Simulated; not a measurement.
# SrMnO3: the cost of one run

Program: an electronic-structure code. Level of theory: DFT r²SCAN, scalar-relativistic, plane waves, PAW. These are calculated values, not measurements.

## (1) The starting structure

The structure is hexagonal, space group P6_3/mmc (No. 194). The conventional cell has a = 5.441 Å, b = 5.441 Å, c = 9.044 Å, α = 90.00°, β = 90.00°, γ = 120.00°. Sr (site symmetry -3m) is surrounded by 12 O at 2.72 to 2.83 Å. Sr (site symmetry -6m2) has 12 O at 2.72 to 2.75 Å as nearest neighbours. Mn (site symmetry 3m) has 6 O at 1.87 to 1.90 Å as nearest neighbours. O (site symmetry mm2) has 2 Mn at 1.90 Å and 4 Sr at 2.72 to 2.83 Å as nearest neighbours. O (site symmetry 2/m) is surrounded by 2 Mn at 1.87 Å.

Coordinates:

```
CELL_PARAMETERS angstrom
5.44066 0.00000 0.00000
-2.72033 4.71175 0.00000
0.00000 0.00000 9.04362
ATOMIC_POSITIONS crystal
Sr 0.00000 0.00000 0.00000
Sr 0.00000 0.00000 0.50000
Sr 0.33333 0.66667 0.25000
Sr 0.66667 0.33333 0.75000
Mn 0.33333 0.66667 0.61311
Mn 0.66667 0.33333 0.11311
Mn 0.33333 0.66667 0.88689
Mn 0.66667 0.33333 0.38689
O 0.81897 0.63795 0.25000
O 0.18103 0.81897 0.75000
O 0.36205 0.18103 0.25000
O 0.18103 0.36205 0.75000
O 0.81897 0.18103 0.25000
O 0.63795 0.81897 0.75000
O 0.50000 0.00000 0.00000
O 0.50000 0.50000 0.50000
O 0.00000 0.50000 0.00000
O 0.50000 0.00000 0.50000
O 0.50000 0.50000 0.00000
O 0.00000 0.50000 0.50000
```

Starting moments: Mn 2.62, -2.62 μB.

## (2) Bands and density of states at the final cell

Input file input.yaml:

```yaml
crystal:
  lattice:
    - [5.4406642021, 0.0, 0.0]
    - [-2.7203321011, 4.7117534125, 0.0]
    - [0.0, 0.0, 9.0436194546]
  atoms:
    - { symbol: Sr, position: [0.0, 0.0, -1.79e-08] }
    - { symbol: Sr, position: [0.0, 0.0, 0.4999999821] }
    - { symbol: Sr, position: [0.3333333333, 0.6666666667, 0.250000064] }
    - { symbol: Sr, position: [0.6666666667, 0.3333333333, 0.750000064] }
    - { symbol: Mn, position: [0.3333333333, 0.6666666667, 0.6131072274], spin: 2.62 }
    - { symbol: Mn, position: [0.6666666667, 0.3333333333, 0.1131072274], spin: 2.62 }
    - { symbol: Mn, position: [0.3333333333, 0.6666666667, 0.8868927573], spin: -2.62 }
    - { symbol: Mn, position: [0.6666666667, 0.3333333333, 0.3868927573], spin: -2.62 }
    - { symbol: O, position: [0.8189731246, 0.6379462491, 0.2499999893] }
    - { symbol: O, position: [0.1810268754, 0.8189731246, 0.7499999893] }
    - { symbol: O, position: [0.3620537509, 0.1810268754, 0.2499999893] }
    - { symbol: O, position: [0.1810268754, 0.3620537509, 0.7499999893] }
    - { symbol: O, position: [0.8189731246, 0.1810268754, 0.2499999893] }
    - { symbol: O, position: [0.6379462491, 0.8189731246, 0.7499999893] }
    - { symbol: O, position: [0.4999999943, -1.15e-08, 5.0e-10] }
    - { symbol: O, position: [0.5000000057, 0.4999999943, 0.5000000005] }
    - { symbol: O, position: [1.15e-08, 0.5000000057, 5.0e-10] }
    - { symbol: O, position: [0.5000000057, 1.15e-08, 0.5000000005] }
    - { symbol: O, position: [0.4999999943, 0.5000000057, 5.0e-10] }
    - { symbol: O, position: [-1.15e-08, 0.4999999943, 0.5000000005] }
basis:
  ecutwfc: 500
  ecutrho_ratio: 4
kpoints:
  mp_grid: { grid: [6, 6, 4] }
  band_path:
    path:
      - [[0.0, 0.0, 0.0], [0.5, 0.0, 0.0], [0.33333333, 0.33333333, 0.0], [0.0, 0.0, 0.0], [0.0, 0.0, 0.5], [0.5, 0.0, 0.5], [0.33333333, 0.33333333, 0.5], [0.0, 0.0, 0.5]]
      - [[0.5, 0.0, 0.5], [0.5, 0.0, 0.0]]
      - [[0.33333333, 0.33333333, 0.5], [0.33333333, 0.33333333, 0.0]]
    npoints: 10
hamiltonian:
  xc: r2scan
scf:
  occupations: { method: gaussian, width: 0.05 }
  n_extra_bands: 65
output:
  forces: true
  stress: true
  eigenvalues: true
  populations: true
  dos: { projected: true, de: 0.02, nscf_kmesh: { grid: [9, 9, 6] } }
  bader: false
magnetization:
  spin_polarized: true
checkpoint:
  read: start.run
  write: ck
  compress: false
  write_wavefunctions: false
  write_every: 100000
```

start.run is the folder with the converged state of an earlier run on this cell.

On the command line:

```sh
dft run input.yaml --threads 8 --pin off --max-ram 22528MiB --backend cpu --events-out ev --progress --plain --runs-dir out
```

Q: Estimate wall time and peak memory on 8 threads of Intel Xeon 6975P-C (Granite Rapids), shared host.

About 2 min, with a peak of 5.3 GiB.
